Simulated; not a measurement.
# SrMn2As2 (P-3m1): equation of state, part 2 of 4

Aim: the bulk modulus of SrMn2As2 (P-3m1) from energies at several volumes around the relaxed one, with shape and atoms relaxed at each.

DFT PBE, scalar-relativistic, plane waves, PAW. Earlier steps stand in the parts before.

## (3) Volume × 1.020

input.yaml

```yaml
crystal:
  lattice:
    - [4.2562511645, 0.0, 0.0]
    - [-2.1281255822, 3.6860216333, 0.0]
    - [0.0, 0.0, 7.3197173839]
  atoms:
    - { symbol: Sr, position: [0.0, 0.0, 9.004e-07] }
    - { symbol: Mn, position: [0.3333333333, 0.6666666667, 0.6111496779], spin: 3.92 }
    - { symbol: Mn, position: [0.6666666667, 0.3333333333, 0.3888499978], spin: -3.92 }
    - { symbol: As, position: [0.3333333333, 0.6666666667, 0.2758482415] }
    - { symbol: As, position: [0.6666666667, 0.3333333333, 0.7241511825] }
basis:
  ecutwfc: 420
  ecutrho_ratio: 4
kpoints:
  mp_grid: { grid: [12, 12, 6] }
hamiltonian:
  xc: pbe
scf:
  occupations: { method: gaussian, width: 0.05 }
output:
  forces: true
  stress: true
  eigenvalues: true
  populations: true
magnetization:
  spin_polarized: true
relax:
  f_tol: 0.01
  max_steps: 40
  cell: { stress_tol: 0.1, fix: [volume] }
```

On the command line:

```sh
dft run input.yaml --threads 2 --pin off --max-ram 5120MiB --backend cpu --events-out ev --progress --plain --runs-dir out
```

Log:

```text
Warning: RAYON_NUM_THREADS=2 ignored (pool sized by the plan → 2); use --threads N
Engine: dft, x86_64-unknown-linux-gnu
Pseudopotentials: kind: paw
Pseudopotential: Sr, paw, valence charge 10, recommended cutoff 420 eV (normal), Sr.paw
Pseudopotential: Mn, paw, valence charge 15, recommended cutoff 420 eV (normal), Mn.paw
Pseudopotential: As, paw, valence charge 15, recommended cutoff 420 eV (normal), As.paw
Functional definition: PBE
  parameter kappa = 0.804
  parameter beta = 0.06672455060314922
  exchange = pbe_x(kappa = kappa, mu = beta*pi^2/3)
  correlation = pbe_c(beta = beta)
Crystal: 5 atoms, lattice volume = 114.836 Å³
Basis set: ecut = 420 eV, 2251 PW (Γ), exchange–correlation on 60×60×100 points (8 copies of the dense FFT grid, shifted against one another)
Bands: 47, of which v1, the nominal top of the filled ones, is band 35 counted from 1 (34 counted from 0)
Symmetry: 6 space group operations
Space group: P3m1 (ITA 156), of the structure as read, at distance tolerance 4.9e-5 Å
Magnetic group: BNS 164.87 (UNI 1317), of the structure as read, at distance tolerance 4.9e-5 Å
k-points: 100 of 864 (time reversal used)
Non-local potential: Sr, projectors of the file, l = 0: 3, l = 1: 2, l = 2: 2
Non-local potential: Mn, projectors of the file, l = 0: 3, l = 1: 2, l = 2: 3, l = 3: 1
Non-local potential: As, projectors of the file, l = 0: 2, l = 1: 2, l = 2: 3, l = 3: 1
PAW form: soft (Blöchl's): semilocal exchange-correlation on the pseudo side does not see the compensation charge
PAW one-centre angular grid: Sr, 110 points (default); XC on 64 Gauss nodes
PAW one-centre angular grid: Mn, 590 points (default); XC on 64 Gauss nodes
PAW one-centre angular grid: As, 590 points (default); XC on 64 Gauss nodes
Initial density: superposition of atomic densities (chi_scale 0.1, normalization cell, long waves kept (reshape's long-wave potential 0.10 eV rms))
Starting moments: Σ|m| = 7.84 μB on 2 of 5 sites
Starting magnetic order: antiferromagnet; an inversion exchanges its spin sublattices: spin-degenerate at every k-point
Initial wavefunctions: pseudopotential atomic-orbital guess
Functional: x = pbe(κ = 0.804, μ = 0.2195149727645171), c = pbe(β = 0.06672455060314922)
SCF iter   1: F=—  HF=-21056.776463 eV  |F-HF|=—  |Δ(HF+E_count)|=         —  Δρ=2.59e-2 (↑2.59e-2 ↓2.59e-2)  dr2=3.64e0  dr2_m=2.04e-1  M=0.000 μB ∫|m|=8.263 μB  β_m=0.30  ethr=3.10e-3  ⟨swp⟩=7.2  Hψ=42225  notcnv=0  defer=39
Mixer restart at iter 1: flushing history
preconditioner: auto → Kerker (q_TF=auto, 2.512 Å⁻¹)  [metal: Δε(μ)=0.022 eV  Ē_g=6.446 eV  σ=0.050 eV  W_gap=0.25  n_scr=34 (ndim 8)  ℏωp=17.7 eV  f_vac=0.000  D(μ)=1.81/eV (n_scr^D=2)]
spin=Collinear: Kerker preconditioning applied to the charge; magnetization (m = ρ↑ − ρ↓) channel mixes plain (no charge-response kernel on spin).
SCF iter   2: F=—  HF=-21056.960079 eV  |F-HF|=—  |Δ(HF+E_count)|=   1.84e-1  Δρ=1.72e-2 (↑1.72e-2 ↓1.72e-2)  dr2=2.21e0  dr2_m=7.42e-2  M=0.000 μB ∫|m|=8.274 μB  β_m=0.58  ethr=3.10e-3  ⟨swp⟩=2.0  Hψ=12140  notcnv=0  defer=1242
SCF iter   3: F=—  HF=-21057.029115 eV  |F-HF|=—  |Δ(HF+E_count)|=   6.90e-2  Δρ=6.76e-3 (↑6.76e-3 ↓6.76e-3)  dr2=3.15e-1  dr2_m=2.48e-3  M=0.000 μB ∫|m|=8.332 μB  β_m=0.58  ethr=3.10e-3  ⟨swp⟩=2.3  Hψ=12948  notcnv=0  defer=1242
SCF iter   4: F=—  HF=-21057.018022 eV  |F-HF|=—  |Δ(HF+E_count)|=   1.11e-2  Δρ=3.84e-3 (↑3.84e-3 ↓3.84e-3)  dr2=5.33e-2  dr2_m=6.30e-3  M=0.000 μB ∫|m|=8.338 μB  β_m=0.79  ethr=4.50e-4  ⟨swp⟩=3.1  Hψ=14568  notcnv=0  defer=1210
SCF iter   5: F=—  HF=-21057.018793 eV  |F-HF|=—  |Δ(HF+E_count)|=         —  Δρ=9.98e-4 (↑9.97e-4 ↓9.98e-4)  dr2=1.13e-2  dr2_m=5.27e-5  M=0.000 μB ∫|m|=8.337 μB  β_m=0.79  ethr=7.61e-5  ⟨swp⟩=2.1  Hψ=16804  notcnv=0  defer=1200
Mixer restart at iter 5: flushing history
SCF iter   6: F=—  HF=-21057.016810 eV  |F-HF|=—  |Δ(HF+E_count)|=   1.98e-3  Δρ=8.20e-4 (↑8.20e-4 ↓8.20e-4)  dr2=5.57e-3  dr2_m=2.02e-4  M=0.000 μB ∫|m|=8.326 μB  β_m=0.70  ethr=1.62e-5  ⟨swp⟩=2.0  Hψ=15800  notcnv=0  defer=1200
SCF iter   7: F=—  HF=-21057.015642 eV  |F-HF|=—  |Δ(HF+E_count)|=   1.17e-3  Δρ=4.62e-4 (↑4.62e-4 ↓4.62e-4)  dr2=3.44e-3  dr2_m=1.20e-6  M=0.000 μB ∫|m|=8.331 μB  β_m=0.85  ethr=7.96e-6  ⟨swp⟩=2.0  Hψ=15594  notcnv=0  defer=1200
SCF iter   8: F=—  HF=-21057.016058 eV  |F-HF|=—  |Δ(HF+E_count)|=   4.15e-4  Δρ=3.21e-4 (↑3.21e-4 ↓3.21e-4)  dr2=5.18e-4  dr2_m=4.35e-5  M=0.000 μB ∫|m|=8.327 μB  β_m=0.69  ethr=4.91e-6  ⟨swp⟩=2.0  Hψ=11890  notcnv=0  defer=1200
SCF iter   9: F=—  HF=-21057.016063 eV  |F-HF|=—  |Δ(HF+E_count)|=   5.80e-6  Δρ=8.15e-5 (↑8.15e-5 ↓8.15e-5)  dr2=4.75e-5  dr2_m=4.36e-7  M=0.000 μB ∫|m|=8.328 μB  β_m=0.76  ethr=7.40e-7  ⟨swp⟩=2.5  Hψ=14258  notcnv=0  defer=1200
SCF iter  10: F=—  HF=-21057.016086 eV  |F-HF|=—  |Δ(HF+E_count)|=   2.30e-5  Δρ=4.77e-5 (↑4.77e-5 ↓4.76e-5)  dr2=7.64e-6  dr2_m=9.83e-7  M=0.000 μB ∫|m|=8.327 μB  β_m=0.88  ethr=6.78e-8  ⟨swp⟩=2.0  Hψ=11760  notcnv=0  defer=1200
SCF iter  11: F=—  HF=-21057.016088 eV  |F-HF|=—  |Δ(HF+E_count)|=   1.53e-6  Δρ=1.85e-5 (↑1.84e-5 ↓1.85e-5)  dr2=2.93e-6  dr2_m=4.04e-9  M=0.000 μB ∫|m|=8.327 μB  β_m=0.94  ethr=1.09e-8  ⟨swp⟩=2.0  Hψ=11594  notcnv=0  defer=1200
SCF iter  12: F=—  HF=-21057.016088 eV  |F-HF|=—  |Δ(HF+E_count)|=   2.21e-7  Δρ=4.00e-6 (↑4.00e-6 ↓3.86e-6)  dr2=1.79e-7  dr2_m=4.55e-9  M=0.000 μB ∫|m|=8.327 μB  β_m=0.97  ethr=4.19e-9  ⟨swp⟩=2.0  Hψ=11588  notcnv=0  defer=1200
SCF iter  13: F=-21057.016088 eV  HF=-21057.016088 eV  |F-HF|=5.92e-9  |Δ(HF+E_count)|=   3.23e-8  Δρ=1.93e-6 (↑1.37e-6 ↓1.93e-6)  dr2=2.26e-8  dr2_m=4.41e-10  M=-0.000 μB ∫|m|=8.327 μB  ethr=1.43e-10  ⟨swp⟩=10.0  Hψ=44663  notcnv=0
SCF 1 converged in 13 iterations: F = -21057.016088 eV  dr2 = 2.26e-8
relax step   1: F+E_penalty+E_count = -21057.01608827 eV  Δ(F+E_penalty+E_count) = +0.000e0 eV  max|allowed force component| = 3.484e-2 eV/Å  Δτ_max = 0.0000 Å  P = -1.007 GPa  Ω = 114.836 Å³  fix = [volume]  reactions: volume -1.007 GPa  (13 SCF iters, dr2 threshold 1.00e-7 eV, accepted)
Initial density: handed on by an earlier stage of this run
Starting moments: Σ|m| = 7.84 μB on 2 of 5 sites; this step starts from the density that it was given
Initial wavefunctions: those handed on with the density
iter 1 solved again at ethr=3.04e-8 eV; its pass at ethr=3.10e-3 eV (dr2=2.13e-5 eV) is discarded
SCF iter   1: F=—  HF=-21057.016258 eV  |F-HF|=—  |Δ(HF+E_count)|=         —  Δρ=1.64e-4 (↑1.64e-4 ↓1.64e-4)  dr2=2.45e-5  dr2_m=2.05e-5  M=0.000 μB ∫|m|=8.322 μB  β_m=0.65  ethr=3.04e-8  ⟨swp⟩=3.0  Hψ=39749  notcnv=0
preconditioner: auto → Kerker (q_TF=auto, 2.063 Å⁻¹)  [metal: Δε(μ)=0.007 eV  Ē_g=9.520 eV  σ=0.050 eV  W_gap=0.08  n_scr=22 (ndim 8)  ℏωp=19.6 eV  f_vac=0.013  D(μ)=0.55/eV (n_scr^D=2)]
spin=Collinear: Kerker preconditioning applied to the charge; magnetization (m = ρ↑ − ρ↓) channel mixes plain (no charge-response kernel on spin).
SCF iter   2: F=—  HF=-21057.016253 eV  |F-HF|=—  |Δ(HF+E_count)|=   5.84e-6  Δρ=6.11e-5 (↑6.10e-5 ↓6.11e-5)  dr2=9.14e-6  dr2_m=1.68e-6  M=-0.000 μB ∫|m|=8.322 μB  β_m=0.55  ethr=3.04e-8  ⟨swp⟩=2.0  Hψ=15600  notcnv=0
SCF iter   3: F=—  HF=-21057.016259 eV  |F-HF|=—  |Δ(HF+E_count)|=   6.87e-6  Δρ=5.18e-5 (↑5.17e-5 ↓5.18e-5)  dr2=3.78e-6  dr2_m=2.36e-6  M=-0.000 μB ∫|m|=8.321 μB  β_m=0.77  ethr=1.31e-8  ⟨swp⟩=2.0  Hψ=16000  notcnv=0
SCF iter   4: F=—  HF=-21057.016265 eV  |F-HF|=—  |Δ(HF+E_count)|=   5.23e-6  Δρ=1.57e-5 (↑1.57e-5 ↓1.57e-5)  dr2=2.44e-6  dr2_m=1.06e-7  M=-0.000 μB ∫|m|=8.319 μB  β_m=0.89  ethr=5.40e-9  ⟨swp⟩=2.0  Hψ=15600  notcnv=0
SCF iter   5: F=—  HF=-21057.016264 eV  |F-HF|=—  |Δ(HF+E_count)|=   5.47e-7  Δρ=1.03e-5 (↑1.02e-5 ↓1.03e-5)  dr2=3.10e-7  dr2_m=9.15e-9  M=-0.000 μB ∫|m|=8.319 μB  β_m=0.94  ethr=3.49e-9  ⟨swp⟩=2.0  Hψ=11734  notcnv=0
SCF iter   6: F=—  HF=-21057.016265 eV  |F-HF|=—  |Δ(HF+E_count)|=   3.37e-7  Δρ=2.94e-6 (↑2.92e-6 ↓2.94e-6)  dr2=3.52e-8  dr2_m=2.69e-9  M=-0.000 μB ∫|m|=8.319 μB  β_m=0.80  ethr=4.42e-10  ⟨swp⟩=2.0  Hψ=16006  notcnv=0
SCF iter   7: F=-21057.016265 eV  HF=-21057.016265 eV  |F-HF|=5.24e-10  |Δ(HF+E_count)|=   3.23e-8  Δρ=1.09e-6 (↑1.02e-6 ↓1.09e-6)  dr2=1.82e-9  dr2_m=8.88e-10  M=-0.000 μB ∫|m|=8.319 μB  ethr=5.03e-11  ⟨swp⟩=2.7  Hψ=33516  notcnv=0
SCF 2 converged in 7 iterations: F = -21057.016265 eV  dr2 = 1.82e-9
relax step   2: F+E_penalty+E_count = -21057.01626454 eV  Δ(F+E_penalty+E_count) = -1.763e-4 eV  max|allowed force component| = 9.978e-3 eV/Å  Δτ_max = 0.0023 Å  P = -0.986 GPa  Ω = 114.836 Å³  energy of the carried Pulay correction = +2.285e-16 eV  fix = [volume]  reactions: volume -0.986 GPa  (7 SCF iters, dr2 threshold 7.59e-8 eV, accepted)
Initial wavefunctions: pseudopotential atomic-orbital guess (no wavefunctions were taken with the density)
iter 1 solved again at ethr=7.67e-6 eV; its pass at ethr=3.10e-3 eV (dr2=5.37e-3 eV) is discarded
SCF iter   1: F=—  HF=-21057.016249 eV  |F-HF|=—  |Δ(HF+E_count)|=         —  Δρ=3.54e-6 (↑3.54e-6 ↓3.38e-6)  dr2=1.09e-7  dr2_m=1.20e-9  M=-0.000 μB ∫|m|=8.319 μB  β_m=0.65  ethr=7.67e-6  ⟨swp⟩=2.7  Hψ=61633  notcnv=0
eigensolver tolerance schedule: the retry pair's looser diagonalisation over-reported the residual by 49439.74 of it (diagonalisation noise at an unbounded share of the residual, at the tolerance the schedule requests for it); recorded, not acted on — ethr = c·dr2/N_el stays at c = 1.0e-1
preconditioner: auto → Kerker (q_TF=auto, 2.063 Å⁻¹)  [metal: Δε(μ)=0.007 eV  Ē_g=9.519 eV  σ=0.050 eV  W_gap=0.08  n_scr=22 (ndim 8)  ℏωp=19.6 eV  f_vac=0.013  D(μ)=0.56/eV (n_scr^D=2)]
spin=Collinear: Kerker preconditioning applied to the charge; magnetization (m = ρ↑ − ρ↓) channel mixes plain (no charge-response kernel on spin).
SCF iter   2: F=—  HF=-21057.016267 eV  |F-HF|=—  |Δ(HF+E_count)|=   1.80e-5  Δρ=2.13e-6 (↑2.13e-6 ↓2.03e-6)  dr2=2.08e-8  dr2_m=2.09e-10  M=-0.000 μB ∫|m|=8.319 μB  β_m=0.37  ethr=1.55e-10  ⟨swp⟩=4.4  Hψ=26612  notcnv=0
SCF iter   3: F=—  HF=-21057.016267 eV  |F-HF|=—  |Δ(HF+E_count)|=   3.99e-9  Δρ=1.27e-6 (↑1.27e-6 ↓1.23e-6)  dr2=7.13e-9  dr2_m=1.14e-10  M=-0.000 μB ∫|m|=8.319 μB  β_m=0.68  ethr=2.97e-11  ⟨swp⟩=1.6  Hψ=10752  notcnv=0
SCF iter   4: F=—  HF=-21057.016267 eV  |F-HF|=—  |Δ(HF+E_count)|=  9.75e-10  Δρ=5.49e-7 (↑5.49e-7 ↓5.37e-7)  dr2=1.34e-9  dr2_m=5.34e-11  M=-0.000 μB ∫|m|=8.319 μB  β_m=0.84  ethr=1.02e-11  ⟨swp⟩=1.9  Hψ=10502  notcnv=0
SCF iter   5: F=—  HF=-21057.016267 eV  |F-HF|=—  |Δ(HF+E_count)|=  1.89e-10  Δρ=3.77e-7 (↑3.77e-7 ↓3.66e-7)  dr2=1.81e-10  dr2_m=1.07e-10  M=-0.000 μB ∫|m|=8.319 μB  β_m=0.92  ethr=1.92e-12  ⟨swp⟩=2.0  Hψ=15596  notcnv=0
SCF iter   6: F=—  HF=-21057.016267 eV  |F-HF|=—  |Δ(HF+E_count)|=  2.18e-11  Δρ=2.29e-7 (↑2.29e-7 ↓2.27e-7)  dr2=3.86e-10  dr2_m=1.54e-12  M=-0.000 μB ∫|m|=8.319 μB  β_m=0.71  ethr=1.00e-12  ⟨swp⟩=2.8  Hψ=15233  notcnv=0
SCF iter   7: F=-21057.016267 eV  HF=-21057.016267 eV  |F-HF|=1.20e-10  |Δ(HF+E_count)|=  4.00e-11  Δρ=1.36e-7 (↑1.36e-7 ↓1.31e-7)  dr2=1.64e-10  dr2_m=9.62e-13  M=-0.000 μB ∫|m|=8.319 μB  ethr=1.00e-12  ⟨swp⟩=2.0  Hψ=31264  notcnv=0
SCF 3 converged in 7 iterations: F = -21057.016267 eV  dr2 = 1.64e-10
relax step   3: F+E_penalty+E_count = -21057.01626667 eV  Δ(F+E_penalty+E_count) = -2.136e-6 eV  max|allowed force component| = 9.963e-3 eV/Å  Δτ_max = 0.0000 Å  P = -0.986 GPa  Ω = 114.836 Å³  fix = [volume]  reactions: volume -0.986 GPa  stress off target by 4.60e-2 GPa on what of the cell is left free  SCF on the basis re-selected at this cell (its energy is not comparable with the rows above)  (7 SCF iters)
basis re-selected at this cell: Δ(F+E_penalty+E_count) = -2.136e-6 eV, ΔP = +0.000 GPa vs the last step (what re-selecting the basis moved, of the pressure what is left beyond the Pulay correction that the steps carried, after the strain that the cell walked since its last selection, with what the two solves' SCF thresholds leave and, on support functions, any second-order correction that the steps lacked; it is no measure of the basis error at this ecutwfc). This SCF's stress stands 4.60e-2 GPa from its target on what of the cell is left free (relax.cell.stress_tol is 1.00e-1 GPa) and its largest allowed force component is 9.96e-3 eV/Å (relax.f_tol is 1.00e-2 eV/Å): within both
SCF converged after 7 iterations
Magnetization: -0.0000 μB (35.0000 up, 35.0000 down)
Absolute magnetization: 8.3239 μB (∫|ρ↑−ρ↓|, with the PAW one-centre terms)
Spin contamination: 4.1401 ħ² per cell (⟨S²⟩ above its minimum at these occupations)
Per-site moments (μB) at R_I (Å): [(6.7248317737303e-8, 1.3124549798476608), (3.610303147176384, 1.0107180237966664), (-3.6103033521899763, 1.0107176206975217), (0.0056678662242519925, 1.0107180237966664), (-0.005667557887494614, 1.0107176206975217)]
Free energy (F): -21057.016267 eV
Harris-Foulkes:  -21057.016267 eV  (|F-HF|=1.20e-10)
Internal energy: -21057.015569 eV  (E = F + TS)
E sigma→0 (E₀):  -21057.015918 eV
Entropy (-TS):   -0.000698 eV (-0.140 meV/atom)
Fermi energy:    10.118226 eV
--- Per-component energies (eV) ---
  E_band       = -1173.018451
  E_kinetic    = 1054.672604
  E_local      = -10106.558503  (includes V_loc(G=0)·N_el)
  E_nonlocal   = -642.207400
  E_hartree    = 4658.793132
  E_xc         = -556.239418
  E_vxc        = -607.753538  (∫ρ·V_xc dr)
  E_paw        = -8974.851274  (= ΣΔE_a)
  E_vpaw       = -188.758869  (= ΣTr[D̂ρ^β])
  E_aug_tail   = -0.000006  (compensation charges beyond the density's cutoff)
  E_ewald      = -6490.624705
  E_smearing   = -0.000698  (= −TS)
  E_closure    = -0.000000  (closes the sum)
  Σ components = -21057.016267   (vs F -21057.016267, Δ=0.00e0)
--- Forces (eV/Å), atoms counted from 1 ---
  atom   1  Sr     0.00000000     0.00000000     0.00001614
  atom   2  Mn     0.00000000     0.00000000    -0.00996277
  atom   3  Mn     0.00000000    -0.00000000     0.00994761
  atom   4  As     0.00000000     0.00000000     0.00820443
  atom   5  As    -0.00000000    -0.00000000    -0.00820534
  max |Σ_I F_I| component: 7.35e-8 eV/Å
--- Stress (GPa, compression-positive) ---
       -0.963170       0.000000      -0.000000
        0.000000      -0.963170       0.000000
       -0.000000       0.000000      -1.032151
  P = ⅓ Tr σ = -0.9862 GPa (-9.862 kbar)
--- Band table (eV; the first three rows and the last of 200) ---
  k-point 0 ↑: bands = ["-71.3158", "-67.2945", "-40.1288", "-40.1288", "-39.9362", "-36.1670", "-36.0954", "-36.0954", "-25.4649", "-25.0458", "-25.0458", "-25.0400", "-25.0382", "-25.0382", "-25.0283", "-25.0280", "-25.0280", "-25.0265", "-25.0265", "-7.5725", "-7.4468", "-7.4468", "-1.5427", "-0.5518", "5.4150", "6.3049", "6.3049", "6.6285", "6.9872", "6.9872", "8.2575", "8.2575", "9.3492", "10.1764", "10.1764", "11.0438", "11.0438", "11.2964", "11.9008", "12.6021", "12.6147", "12.6147", "13.3960", "13.4322", "13.4322", "14.2002", "14.2002"]
  k-point 1 ↑: bands = ["-71.3158", "-67.2945", "-40.1288", "-40.1288", "-39.9362", "-36.1670", "-36.0954", "-36.0954", "-25.4649", "-25.0458", "-25.0458", "-25.0400", "-25.0382", "-25.0382", "-25.0283", "-25.0280", "-25.0280", "-25.0265", "-25.0265", "-7.5732", "-7.4468", "-7.4468", "-1.4942", "-0.6173", "5.4967", "6.3008", "6.3008", "6.6150", "6.9867", "6.9867", "8.2833", "8.2833", "9.1674", "10.1360", "10.1360", "11.0532", "11.0532", "11.2039", "12.1609", "12.5036", "12.5036", "12.7872", "13.3472", "13.4996", "13.4996", "14.3652", "14.3652"]
  k-point 2 ↑: bands = ["-71.3158", "-67.2945", "-40.1288", "-40.1288", "-39.9362", "-36.1670", "-36.0954", "-36.0954", "-25.4649", "-25.0458", "-25.0458", "-25.0400", "-25.0382", "-25.0382", "-25.0283", "-25.0280", "-25.0280", "-25.0265", "-25.0265", "-7.5747", "-7.4468", "-7.4468", "-1.3685", "-0.7761", "5.6818", "6.2926", "6.2926", "6.5716", "6.9858", "6.9858", "8.3373", "8.3373", "8.8417", "10.0510", "10.0510", "11.0843", "11.0843", "11.1664", "12.3124", "12.3124", "12.3788", "13.0143", "13.5844", "13.5844", "13.6327", "14.8208", "14.8208"]
  k-point 99 ↓: bands = ["-71.3157", "-67.2945", "-40.1295", "-40.1293", "-39.9361", "-36.1668", "-36.0962", "-36.0960", "-25.4555", "-25.0460", "-25.0452", "-25.0397", "-25.0385", "-25.0365", "-25.0281", "-25.0279", "-25.0278", "-25.0266", "-25.0253", "-7.5927", "-7.5921", "-7.4971", "-0.5040", "-0.4868", "5.6790", "5.7702", "6.1943", "6.6866", "6.8196", "7.1820", "7.2097", "7.9208", "7.9782", "8.4030", "8.5653", "10.5668", "10.7745", "11.0131", "11.5492", "11.5969", "13.2675", "13.2927", "14.4067", "15.6633", "15.7099", "15.9977", "16.1847"]
--- Relaxed structure (2 steps of the walk, 2 accepted, 1 SCFs on fresh bases) ---
  F+E_penalty+E_count = -21057.01626667 eV   max|allowed force component| = 9.963e-3 eV/Å   (the final SCF, on the basis selected at the relaxed cell)
  cell:  # Å, volume = 114.8364 Å³
    - [4.257502984153692, -2.8876047153719006e-11, -2.3156507207709878e-20]
    - [-2.1287514920518387, 3.6871057409795918, 4.6313014415420184e-20]
    - [-3.982356346153603e-20, 6.897643525490516e-20, 7.315413631572506]
  atoms:
    - { symbol: Sr, position: [-7.82286632553177e-36, 8.418523088513263e-23, -4.2235638677744236e-7] }
    - { symbol: Mn, position: [0.33333333333333326, 0.6666666666666666, 0.611095757233935] }
    - { symbol: Mn, position: [0.6666666666666665, 0.3333333333333333, 0.38890452078542675] }
    - { symbol: As, position: [0.33333333333333326, 0.6666666666666666, 0.27615563824196937] }
    - { symbol: As, position: [0.6666666666666665, 0.3333333333333333, 0.7238445061950555] }
--- Löwdin populations: 5 sites ---
  site symbol       q [e]    m [muB]
     0     Sr      8.4366    -0.0000
     1     Mn     14.2271     3.9802
     2     Mn     14.2271    -3.9802
     3     As     16.2294    -0.0222
     4     As     16.2294     0.0222
  spilling = 0.009291 (of n_electrons = 70.000000)
```

Run time: 1.8 min. Hardware: 2 threads of Intel Xeon 6975P-C (Granite Rapids), shared host; peak memory 1 GiB.

How the relaxation went:

```
step  energy from step 1 (meV/atom)  largest force component (eV/Å)  pressure (GPa)  volume (Å³/atom)
   1                            0.0                           0.035           -1.01            22.967
   2                            0.0                           0.010           -0.99            22.967
   3                            0.0                           0.010           -0.99            22.967
```

Step 1 is the start. Step 3 repeats the geometry before it on a plane-wave basis chosen anew for the final cell, which leaves the energy as it was.

Read off: volume 22.967 Å³/atom, pressure -0.99 GPa, metallic, moments in the atoms' spheres Mn 3.61, -3.61 μB.

[end of part 2 of 4]
